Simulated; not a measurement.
# ClH7O2Si3: molecular dynamics, part 2 of 2

The plan is to follow the molecule's vibrations and see whether its bonds hold. The start is relaxed first. Runs: 40 steps of 4 fs at constant energy, with velocities drawn for 500 K; 250 steps of 0.5 fs under a Langevin thermostat at 1500 K. SMILES of the start: [SiH3]O[SiH](Cl)O[SiH3].

RKS PBE0/STO-3G.

### 6 Run 2

250 steps of 0.5 fs under a Langevin thermostat at 1500 K, from the relaxed start.

Input file input.yaml:

```yaml
crystal:
  periodic: [false, false, false]
  atoms:
    - { symbol: Si, position_ang: [-0.488399, 0.013378, 0.253449] }
    - { symbol: Cl, position_ang: [-1.078384, 0.515798, 2.237049] }
    - { symbol: H, position_ang: [0.927288, -0.284763, 0.333308] }
    - { symbol: O, position_ang: [-0.7053, 1.307725, -0.757611] }
    - { symbol: Si, position_ang: [-2.272652, 1.692374, -1.307805] }
    - { symbol: H, position_ang: [-3.249384, 1.64804, -0.240143] }
    - { symbol: H, position_ang: [-2.184053, 3.032287, -1.837882] }
    - { symbol: H, position_ang: [-2.68132, 0.787134, -2.360987] }
    - { symbol: O, position_ang: [-1.444399, -1.233298, -0.292798] }
    - { symbol: Si, position_ang: [-1.379211, -2.764676, 0.444773] }
    - { symbol: H, position_ang: [-0.00783, -3.208679, 0.59298] }
    - { symbol: H, position_ang: [-2.011113, -2.747686, 1.746831] }
    - { symbol: H, position_ang: [-2.091546, -3.660034, -0.435764] }
basis:
  gaussian: { orbitals: STO-3G }
hamiltonian:
  xc: pbe0
md:
  timestep: 0.5
  n_steps: 250
  ensemble: nvt_langevin
  temperature: 1500.0
  initial_velocities: maxwell_boltzmann
  seed: 147608
  friction: 0.01
```

Launch:

```bash
> dft run input.yaml --threads 1 --pin off --max-ram 2048MiB --backend cpu --events-out ev --progress --plain --runs-dir out
```

The program printed, shortened:

```text
Warning: RAYON_NUM_THREADS=1 ignored (pool sized by the plan → 1); use --threads N
[...]
Functional definition: PBE0
[...]
706 factors; integrals over basis functions are off by at most 1.3e-5 eV
[...]
mean field -39882.98610455 eV, -1465.6727056832 hartree, gradient 1.9e-5 eV, S^2 0.000000; 0 other end points of the search recorded, 0 dependent functions left out
[...]
reference -39882.98612393 eV, -1465.6727063953 hartree; 41, 41 occupied and 12, 12 virtual orbitals, 706 factors
md step     0: t =     0.00 fs  T =  1384.6 K  F+E_penalty+E_count = -39882.98610455 eV  E_kin = 2.326680 eV  (21 SCF iters)
[...]
md step    31: t =    15.50 fs  T =   802.4 K  F+E_penalty+E_count = -39882.27060699 eV  E_kin = 1.348374 eV  (25 SCF iters)
[...]
md step    62: t =    31.00 fs  T =  1555.5 K  F+E_penalty+E_count = -39882.38203325 eV  E_kin = 2.613810 eV  (26 SCF iters)
[...]
md step    93: t =    46.50 fs  T =  1374.3 K  F+E_penalty+E_count = -39881.35164224 eV  E_kin = 2.309381 eV  (25 SCF iters)
[...]
md step   122: t =    61.00 fs  T =  1324.7 K  F+E_penalty+E_count = -39880.96375673 eV  E_kin = 2.225941 eV  (25 SCF iters)
md step   123: t =    61.50 fs  T =  1388.8 K  F+E_penalty+E_count = -39881.12925917 eV  E_kin = 2.333793 eV  (26 SCF iters)
```

### 7 More of the same log: dynamics from the start

Output, continued, shortened:

```text
md step   124: t =    62.00 fs  T =  1465.6 K  F+E_penalty+E_count = -39881.25297704 eV  E_kin = 2.462823 eV  (26 SCF iters)
[...]
md step   155: t =    77.50 fs  T =   995.2 K  F+E_penalty+E_count = -39881.20236576 eV  E_kin = 1.672319 eV  (26 SCF iters)
[...]
md step   186: t =    93.00 fs  T =  1265.3 K  F+E_penalty+E_count = -39881.37323068 eV  E_kin = 2.126202 eV  (26 SCF iters)
[...]
md step   217: t =   108.50 fs  T =  1520.0 K  F+E_penalty+E_count = -39881.77918376 eV  E_kin = 2.554120 eV  (26 SCF iters)
[...]
md step   248: t =   124.00 fs  T =  1578.1 K  F+E_penalty+E_count = -39881.43579614 eV  E_kin = 2.651784 eV  (27 SCF iters)
md step   249: t =   124.50 fs  T =  1586.1 K  F+E_penalty+E_count = -39881.45469412 eV  E_kin = 2.665327 eV  (26 SCF iters)
[...]
Atom 3 at    -0.330333     1.128349    -0.540253 Å, force    -1.318807    -0.263199    -0.470011 eV/Å
Atom 4 at    -1.609709     1.422569    -1.713469 Å, force    -1.256169    -0.568233     1.386312 eV/Å
Atom 5 at    -2.844270     2.021557    -1.184135 Å, force     0.834700     0.028065     0.413860 eV/Å
Atom 6 at    -1.129121     2.308663    -2.679889 Å, force     0.878747     0.874904    -0.689610 eV/Å
Atom 7 at    -2.225987     0.344136    -2.455763 Å, force     0.697951    -0.561448     0.165454 eV/Å
Atom 8 at    -1.236864    -1.485336    -0.385632 Å, force     0.248308     3.817065     1.546446 eV/Å
Atom 9 at    -1.079220    -2.950128     0.380155 Å, force    -0.051496    -3.747001     2.101658 eV/Å
Atom 10 at     0.262386    -3.438511    -0.126814 Å, force    -1.053516     0.233778     1.148026 eV/Å
Atom 11 at    -1.378881    -3.149707     2.020372 Å, force     0.932366     0.762222    -3.642578 eV/Å
Atom 12 at    -2.067680    -3.787574    -0.329596 Å, force     0.405314     0.339094     0.541285 eV/Å
Dipole moment:     0.103115    -0.226246    -0.370633 e Å
```

Run time: 29 min. Hardware: 1 thread of Arm Neoverse N1, shared host; peak memory 0.14 GiB.

### 8 The trajectory

One step in 18; energies are changes from step 0:

| time (fs) | T (K) | potential energy change (meV/atom) |
| --- | --- | --- |
| 0.0 | 1385 | 0.0 |
| 9.0 | 544 | 101.4 |
| 18.0 | 868 | 53.4 |
| 27.0 | 741 | 89.6 |
| 36.0 | 1198 | 86.1 |
| 45.0 | 1545 | 108.9 |
| 54.0 | 1110 | 170.5 |
| 63.0 | 1435 | 133.3 |
| 72.0 | 1019 | 164.2 |
| 81.0 | 916 | 132.9 |
| 90.0 | 1218 | 122.6 |
| 99.0 | 805 | 165.5 |
| 108.0 | 1473 | 97.4 |
| 117.0 | 1139 | 138.7 |
| 125.0 | 1555 | 118.5 |

time (fs), T (K) and a bar:
```
      0.0       1385 ########################
      5.5        964 ###########
     11.0        689 ###
     16.5        809 #######
     21.5        591 
     27.0        741 #####
     32.5       1352 #######################
     38.0       1188 ##################
     43.5       1471 ###########################
     49.0       1584 ##############################
     54.5       1173 ##################
     60.0       1182 ##################
     65.0       1081 ###############
     70.5        990 ############
     76.0       1267 ####################
     81.5        970 ###########
     87.0        997 ############
     92.5       1192 ##################
     98.0        912 ##########
    103.5       1322 ######################
    108.5       1520 ############################
    114.0       1100 ###############
    119.5       1275 #####################
    125.0       1555 #############################
```

Maxima of the velocity power spectrum (cm⁻¹, relative height; resolution about 530 cm⁻¹): 1000 (100), 2600 (85).

### 9 Frames from the trajectory

Extended XYZ, with forces in eV/Å:

```xyz
13
time_fs=15.5 T=802 dE=0.7155
Si   -0.523    0.047    0.361    0.845   -0.188   -1.573
Cl   -1.190    0.521    2.317   -0.119    0.245   -0.040
H     0.901   -0.299    0.531   -0.601    0.078    0.029
O    -0.494    1.318   -0.826   -1.957   -0.634    0.635
Si   -2.165    1.695   -1.395    2.457    1.147   -0.924
H    -2.995    1.336   -0.355   -1.568   -0.685    1.230
H    -2.356    3.174   -1.567    0.487   -1.298   -0.048
H    -2.445    0.979   -2.648    0.070    0.301    0.548
O    -1.497   -1.207   -0.251    0.640   -1.051    0.537
Si   -1.372   -2.861    0.403   -0.908    3.630    1.176
H    -0.097   -3.399    0.504    1.701   -0.512   -0.352
H    -1.843   -2.822    1.777   -0.142   -0.070   -0.180
H    -2.224   -3.627   -0.377   -0.906   -0.962   -1.038
13
time_fs=31.0 T=1555 dE=0.6041
Si   -0.555   -0.009    0.378    0.519   -0.288    0.739
Cl   -1.266    0.542    2.341   -0.249    0.124   -0.624
H     0.759   -0.430    0.781    0.512    0.178   -0.338
O    -0.479    1.230   -0.763   -1.030   -0.264    0.859
Si   -2.006    1.674   -1.470    0.142    0.490   -1.382
H    -3.258    1.330   -0.748    0.934    0.218   -0.235
H    -1.954    3.119   -1.852   -0.043   -1.039    0.755
H    -1.957    0.989   -2.770   -0.384    0.081    0.541
O    -1.393   -1.313   -0.191   -0.641    1.020   -0.066
Si   -1.405   -2.876    0.408    0.462   -1.534   -2.921
H    -0.006   -3.391    0.191   -1.258    0.210    0.476
H    -1.902   -3.168    1.694   -0.124    0.240    1.193
H    -2.369   -3.556   -0.546    1.160    0.564    1.002
13
time_fs=47.0 T=1355 dE=1.6449
Si   -0.499   -0.150    0.479   -0.016    1.537    0.437
Cl   -1.295    0.532    2.323    0.068   -0.360    0.392
H     0.910   -0.231    0.509    1.072   -0.796    0.702
O    -0.660    1.109   -0.485    0.503    0.942   -1.196
Si   -1.806    1.647   -1.552   -2.955   -2.303    3.741
H    -3.107    1.715   -0.763    1.141   -0.154   -1.164
H    -1.465    2.917   -1.773    0.982    3.369   -1.324
H    -1.976    0.788   -2.644   -0.009   -0.586   -1.279
O    -1.357   -1.370   -0.101   -0.213    0.614   -1.401
Si   -1.449   -2.906    0.404    0.178   -4.466   -0.834
H    -0.107   -3.748    0.399   -2.095    1.495   -0.579
H    -1.632   -2.794    1.836   -0.843   -0.423    0.051
H    -2.558   -3.561   -0.603    2.186    1.131    2.455
13
time_fs=62.5 T=1527 dE=1.6861
Si   -0.369   -0.187    0.595   -4.140   -0.911   -2.300
Cl   -1.351    0.487    2.281   -0.419    0.152    1.937
H     0.852   -0.684    1.072    1.704    0.160   -0.027
O    -0.842    1.052   -0.348    2.106    0.251    0.378
Si   -1.739    1.638   -1.573    0.586   -0.563   -1.971
H    -3.082    1.921   -1.155   -0.205    0.237    0.147
H    -1.092    2.714   -2.323   -0.121    0.413    1.085
H    -1.732    0.727   -2.699   -0.492   -0.587    0.277
O    -1.311   -1.427   -0.133    0.815   -0.874    0.866
Si   -1.432   -3.058    0.512   -3.186    0.886    1.188
H    -0.219   -3.831    0.362    0.138    0.090    0.289
H    -2.112   -3.026    1.947    1.821   -0.037   -2.150
H    -2.548   -3.750   -0.237    1.394    0.782    0.281
13
time_fs=78.0 T=965 dE=1.8292
Si   -0.393   -0.289    0.603    0.202    4.199   -0.505
Cl   -1.410    0.430    2.363    0.361   -0.764    0.581
H     1.118   -0.240    0.801   -1.510   -0.543    0.015
O    -0.799    1.082   -0.268    0.137    0.311   -1.021
Si   -1.695    1.601   -1.669    5.545   -2.242    0.308
H    -2.871    2.213   -1.327   -2.136    0.904    0.483
H    -0.705    2.669   -2.304   -1.916   -1.915    0.684
H    -1.828    0.274   -2.384   -0.325    1.664   -0.118
O    -1.191   -1.526   -0.038   -0.650   -1.328   -0.317
Si   -1.421   -3.080    0.599    0.853    2.732    3.655
H    -0.183   -3.662    0.519    1.929   -1.478   -0.421
H    -1.667   -3.067    2.108   -0.306    0.005   -1.862
H    -2.349   -3.608   -0.226   -2.184   -1.544   -1.483
13
time_fs=94.0 T=1289 dE=1.4947
Si   -0.472   -0.191    0.519    1.581   -3.214    2.100
Cl   -1.328    0.393    2.422    0.288   -0.350   -0.516
H     0.997   -0.637    0.797   -1.776    1.340   -0.347
O    -0.689    1.134   -0.363    0.896   -0.099   -0.268
Si   -1.614    1.491   -1.664   -2.516    2.376   -3.377
H    -2.914    2.156   -1.166    1.848   -0.689   -0.528
H    -0.824    2.444   -2.601   -0.986   -1.163    1.727
H    -2.129    0.495   -2.673    0.795    0.157    1.381
O    -1.135   -1.602   -0.052   -0.559    1.869   -1.260
Si   -1.358   -3.116    0.589   -0.347    0.136   -2.064
H    -0.177   -3.825    0.278    0.805   -0.772    0.231
H    -1.681   -2.867    1.869   -0.181    0.018    3.576
H    -2.505   -3.886    0.142    0.152    0.391   -0.653
13
time_fs=109.5 T=1486 dE=1.3417
Si   -0.479   -0.169    0.571    2.082    0.431   -0.875
Cl   -1.165    0.349    2.442   -1.211    0.208    1.319
H     0.927   -0.318    0.970   -0.322   -0.321   -0.522
O    -0.507    1.137   -0.437   -0.566    0.425   -1.007
Si   -1.631    1.462   -1.727   -3.146   -1.315    6.589
H    -2.851    2.199   -1.034    1.964   -1.141   -1.524
H    -0.945    2.219   -2.544    2.159    2.715   -3.167
H    -2.053    0.224   -2.252   -0.440   -0.725   -0.807
O    -1.155   -1.449   -0.233   -0.171   -2.552    0.791
Si   -1.225   -3.085    0.508    0.568    0.296   -1.276
H    -0.017   -4.040    0.478   -1.311    1.527   -0.674
H    -1.401   -2.981    1.920   -0.537    0.241    0.500
H    -2.400   -3.663   -0.205    0.932    0.210    0.654
13
time_fs=125.0 T=1555 dE=1.5400
Si   -0.418   -0.195    0.516   -1.541   -0.340   -1.952
Cl   -1.094    0.359    2.509    0.106   -0.403   -1.137
H     0.912   -0.637    0.652    1.117   -0.172    0.588
O    -0.330    1.128   -0.540   -1.319   -0.263   -0.470
Si   -1.610    1.423   -1.714   -1.256   -0.568    1.386
H    -2.844    2.022   -1.184    0.835    0.028    0.414
H    -1.129    2.309   -2.680    0.879    0.875   -0.690
H    -2.226    0.344   -2.456    0.698   -0.561    0.166
O    -1.237   -1.485   -0.386    0.248    3.817    1.546
Si   -1.079   -2.950    0.380   -0.051   -3.747    2.102
H     0.262   -3.438   -0.127   -1.054    0.234    1.148
H    -1.379   -3.150    2.020    0.932    0.762   -3.643
H    -2.068   -3.788   -0.330    0.405    0.339    0.541
```

Reading of run 2. Against a set 1500 K the second half averages 1167 K with a spread of 206 K; 137 meV/atom has gone into potential energy, and a thermostat that acts over some 100 fs has not made it up in 125 fs. The bonds all hold.

### 10 Summary of results

This closing draws on all 2 parts.

| quantity | value |
| --- | --- |
| relaxation of the start | 26 moves, 0.263 eV lower |
| run 1: length | 40 steps of 4 fs |
| run 1: temperature, first and last step | 500 and 75562 K |
| run 1: temperature, second half | mean 29632 K, from 25137 to 75562 K |
| run 1: potential energy, second half | +1844 meV/atom from this run's first step |
| run 1: largest change of the total energy | 10995.87 meV/atom |
| run 1: bonds formed or broken | 5 |
| run 2: length | 250 steps of 0.5 fs |
| run 2: temperature, first and last step | 1385 and 1555 K |
| run 2: temperature, second half | mean 1167 K, from 805 to 1586 K |
| run 2: potential energy, second half | +137 meV/atom from this run's first step |
| run 2: bonds formed or broken | 0 |

In words: Mean temperatures of the second halves: none that means anything (unstable run), 1167 K. Bonds changed in run 1 (an artefact of the unstable or too long step). A run of 125 fs with 13 atoms shows the motion but fixes no equilibrium value. The nuclei move classically, without zero-point motion, which matters most for hydrogen. In so small a basis the energies are only a sketch.
